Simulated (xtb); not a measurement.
**GFN2-xTB run of C4H5Br (SMILES C=C=CCBr)**

Aim: the solvation energy at fixed shape (ALPB, ethanol) of C4H5Br at GFN2-xTB, from 2 runs. 

The results are computed with xtb 6.7.1 later snapshot.

## Step 1: The molecule

C4H5Br has 10 atoms, charge 0, and is taken as a singlet. SMILES: `C=C=CCBr`. The coordinates come from a GFN2-xTB relaxation. This is one conformer, not always the lowest.

Bond lengths: C1–C2 1.292 Å, C2–C3 1.300 Å, C3–C4 1.487 Å, C4–Br5 1.982 Å, C1–H6 1.078 Å, C1–H7 1.078 Å, C3–H8 1.082 Å, C4–H9 1.088 Å, C4–H10 1.089 Å. Some angles: C1–C2–C3 178.9°, C2–C3–C4 123.0°, C3–C4–Br5 110.9°, C2–C1–H6 121.6°, C2–C1–H7 121.9°, C2–C3–H8 120.6°, C4–C3–H8 116.4°, C3–C4–H9 112.2°, C3–C4–H10 112.0°, Br5–C4–H9 105.8°.

## Step 2: The charge distribution at GFN2-xTB

mol.xyz reads:

```xyz
10
C4H5Br
C      0.52539     0.93437     1.83179
C     -0.10150     0.38777     0.84334
C     -0.71567    -0.15309    -0.16676
C     -0.03908    -0.46524    -1.45373
Br     0.15064    -2.42334    -1.69460
H      1.01663     0.34103     2.58588
H      0.57392     2.00468     1.95390
H     -1.75957    -0.42923    -0.09270
H      0.97135    -0.06259    -1.49464
H     -0.62212    -0.13436    -2.31248
```

Started as:

```console
$ xtb mol.xyz --esp > out.txt
```

The program printed:

```text
* xtb version 6.7.1
[...]
          :  # basis functions                  31          :
[...]
          :  # electrons                        28          :
[...]
          :  Hamiltonian                  GFN2-xTB          :
[...]
          :  net charge                          0          :
          :  unpaired electrons                  0          :
[...]
   *** convergence criteria satisfied after 14 iterations ***
[...]
         ::                     SUMMARY                     ::
         :::::::::::::::::::::::::::::::::::::::::::::::::::::
         :: total energy             -15.118418627167 Eh    ::
         :: gradient norm              0.000842204224 Eh/a0 ::
         :: HOMO-LUMO gap              4.359841980991 eV    ::
         ::.................................................::
         :: SCC energy               -15.350869814181 Eh    ::
         :: -> isotropic ES            0.007179305428 Eh    ::
         :: -> anisotropic ES          0.000149037847 Eh    ::
         :: -> anisotropic XC          0.009363882190 Eh    ::
         :: -> dispersion             -0.005761192332 Eh    ::
         :: repulsion energy           0.232451187014 Eh    ::
         :: add. restraining           0.000000000000 Eh    ::
         :: total charge               0.000000000000 e     ::
         :::::::::::::::::::::::::::::::::::::::::::::::::::::
[...]
        14        2.0000           -0.4017073             -10.9310 (HOMO)
        15                         -0.2414861              -6.5712 (LUMO)
[...]
     #   Z          covCN         q      C6AA      α(0)
     1   6          2.833    -0.094    30.359     9.029
     2   6          1.970    -0.005    31.187     9.019
     3   6          2.949    -0.048    29.187     8.861
     4   6          3.746     0.033    20.091     6.394
     5  35          0.978    -0.200   190.562    22.258
     6   1          0.926     0.070     2.090     2.261
     7   1          0.926     0.064     2.152     2.294
     8   1          0.925     0.060     2.198     2.319
     9   1          0.926     0.058     2.220     2.330
    10   1          0.926     0.062     2.177     2.307
[...]
     #   Z sym  total        # sym  WBO       # sym  WBO       # sym  WBO
 ---------------------------------------------------------------------------
     1   6      3.989 --     2      1.995     7      0.942     6      0.940
     2   6      3.978 --     1      1.995     3      1.895
     3   6      3.980 --     2      1.895     4      1.026     8      0.939
     4   6      3.955 --     3      1.026     9      0.978    10      0.970
                             5      0.931
     5  35      1.014 --     4      0.931
     6   1      0.995 --     1      0.940
     7   1      0.993 --     1      0.942
     8   1      0.996 --     3      0.939
     9   1      0.997 --     4      0.978
    10   1      0.996 --     4      0.970
 ---------------------------------------------------------------------------
[...]
molecular dipole:
                 x           y           z       tot (Debye)
 q only:       -0.050       0.946       0.362
   full:       -0.071       1.540       0.441       4.075
molecular quadrupole (traceless):
[...]
          | TOTAL ENERGY              -15.118418627167 Eh   |
          | GRADIENT NORM               0.000842204224 Eh/α |
          | HOMO-LUMO GAP               4.359841980991 eV   |
           -------------------------------------------------
[...]
```

Standard error:

```text
normal termination of xtb
```

It took 0.46 s on 1 thread of Arm Neoverse V1, shared host.

Atomic charges (e):

| atom | Mulliken |
| --- | --- |
| C1 | -0.094 |
| C2 | -0.005 |
| C3 | -0.048 |
| C4 | +0.033 |
| Br5 | -0.200 |
| H6 | +0.070 |
| H7 | +0.064 |
| H8 | +0.060 |
| H9 | +0.058 |
| H10 | +0.062 |

## Step 3: Energy and one-electron properties at GFN2-xTB (ALPB ethanol)

.CHRG reads:

```
0
```

.UHF reads:

```
0
```

start.xyz reads:

```xyz
10
C4H5Br
C      0.52539     0.93437     1.83179
C     -0.10150     0.38777     0.84334
C     -0.71567    -0.15309    -0.16676
C     -0.03908    -0.46524    -1.45373
Br     0.15064    -2.42334    -1.69460
H      1.01663     0.34103     2.58588
H      0.57392     2.00468     1.95390
H     -1.75957    -0.42923    -0.09270
H      0.97135    -0.06259    -1.49464
H     -0.62212    -0.13436    -2.31248
```

Started as:

```console
$ xtb start.xyz --alpb ethanol --esp --gfn2 > out.txt
```

The program printed:

```text
* xtb version 6.7.1
[...]
      * Solvation model:               ALPB
        Solvent                        ethanol
[...]
        Solvent mass                       4.6070E+01 g/mol
[...]
          :  # basis functions                  31          :
[...]
          :  # electrons                        28          :
[...]
          :  Hamiltonian                  GFN2-xTB          :
[...]
          :  net charge                          0          :
          :  unpaired electrons                  0          :
[...]
   *** convergence criteria satisfied after 14 iterations ***
[...]
         ::                     SUMMARY                     ::
         :::::::::::::::::::::::::::::::::::::::::::::::::::::
         :: total energy             -15.128219955289 Eh    ::
         :: w/o Gsasa/hb/shift       -15.120162422769 Eh    ::
         :: gradient norm              0.006082359897 Eh/a0 ::
         :: HOMO-LUMO gap              4.424166141260 eV    ::
         ::.................................................::
         :: SCC energy               -15.360671142304 Eh    ::
         :: -> isotropic ES            0.009751246655 Eh    ::
         :: -> anisotropic ES         -0.000148275934 Eh    ::
         :: -> anisotropic XC          0.010209354746 Eh    ::
         :: -> dispersion             -0.005701031188 Eh    ::
         :: -> Gsolv                  -0.010282438023 Eh    ::
         ::    -> Gelec               -0.002224905502 Eh    ::
         ::    -> Gsasa               -0.010732426048 Eh    ::
         ::    -> Ghb                 -0.000736370107 Eh    ::
         ::    -> Gshift               0.003411263635 Eh    ::
[...]
        14        2.0000           -0.3993156             -10.8659 (HOMO)
        15                         -0.2367305              -6.4418 (LUMO)
[...]
     #   Z          covCN         q      C6AA      α(0)
     1   6          2.833    -0.105    30.648     9.072
     2   6          1.970    -0.006    31.229     9.025
     3   6          2.949    -0.053    29.318     8.881
     4   6          3.746     0.030    20.140     6.401
     5  35          0.978    -0.236   191.613    22.319
     6   1          0.926     0.080     1.974     2.197
     7   1          0.926     0.078     1.995     2.209
     8   1          0.925     0.065     2.141     2.288
     9   1          0.926     0.071     2.078     2.254
    10   1          0.926     0.077     2.013     2.219
[...]
     #   Z sym  total        # sym  WBO       # sym  WBO       # sym  WBO
 ---------------------------------------------------------------------------
     1   6      3.988 --     2      1.999     7      0.939     6      0.938
     2   6      3.978 --     1      1.999     3      1.890
     3   6      3.978 --     2      1.890     4      1.027     8      0.938
     4   6      3.941 --     3      1.027     9      0.976    10      0.967
                             5      0.922
     5  35      1.008 --     4      0.922
     6   1      0.994 --     1      0.938
     7   1      0.991 --     1      0.939
     8   1      0.996 --     3      0.938
     9   1      0.995 --     4      0.976
    10   1      0.994 --     4      0.967
 ---------------------------------------------------------------------------
[...]
molecular dipole:
                 x           y           z       tot (Debye)
 q only:       -0.038       1.150       0.455
   full:       -0.055       1.635       0.512       4.357
molecular quadrupole (traceless):
[...]
          | TOTAL ENERGY              -15.128219955289 Eh   |
          | GRADIENT NORM               0.006082359897 Eh/α |
          | HOMO-LUMO GAP               4.424166141260 eV   |
           -------------------------------------------------
[...]
```

Standard error:

```text
normal termination of xtb
```

Wall time 0.46 s (1 thread of Arm Neoverse V1, shared host).

Atomic charges (e):

| atom | Mulliken |
| --- | --- |
| C1 | -0.105 |
| C2 | -0.006 |
| C3 | -0.053 |
| C4 | +0.030 |
| Br5 | -0.236 |
| H6 | +0.080 |
| H7 | +0.078 |
| H8 | +0.065 |
| H9 | +0.071 |
| H10 | +0.077 |

## Step 4: Outcome

At GFN2-xTB:

| quantity | value |
| --- | --- |
| gas phase: total energy | -15.11842 Eh |
| gas phase: dipole moment | 4.08 D |
| gas phase: HOMO energy | -10.93 eV |
| gas phase: LUMO energy | -6.57 eV |
| gas phase: HOMO–LUMO gap | 4.36 eV |
| gas phase: dispersion energy | -15.13 kJ/mol |
| gas phase: mean polarisability (D4 model) | 67.1 bohr³ |
| ALPB, ethanol: total energy | -15.12822 Eh |
| ALPB, ethanol: dipole moment | 4.36 D |
| ALPB, ethanol: HOMO energy | -10.87 eV |
| ALPB, ethanol: LUMO energy | -6.44 eV |
| ALPB, ethanol: HOMO–LUMO gap | 4.42 eV |
| ALPB, ethanol: dispersion energy | -14.97 kJ/mol |
| ALPB, ethanol: solvent term in the energy | -27.0 kJ/mol |
| ALPB, ethanol: mean polarisability (D4 model) | 66.9 bohr³ |
| energy change from gas to solvent at fixed shape | -0.267 eV |

In words: The solvent model (ALPB, ethanol) lowers the energy by 0.27 eV (−6.2 kcal/mol) at the same shape. Mulliken charges (gas phase) run from -0.20 on Br5 to +0.07 on H6.
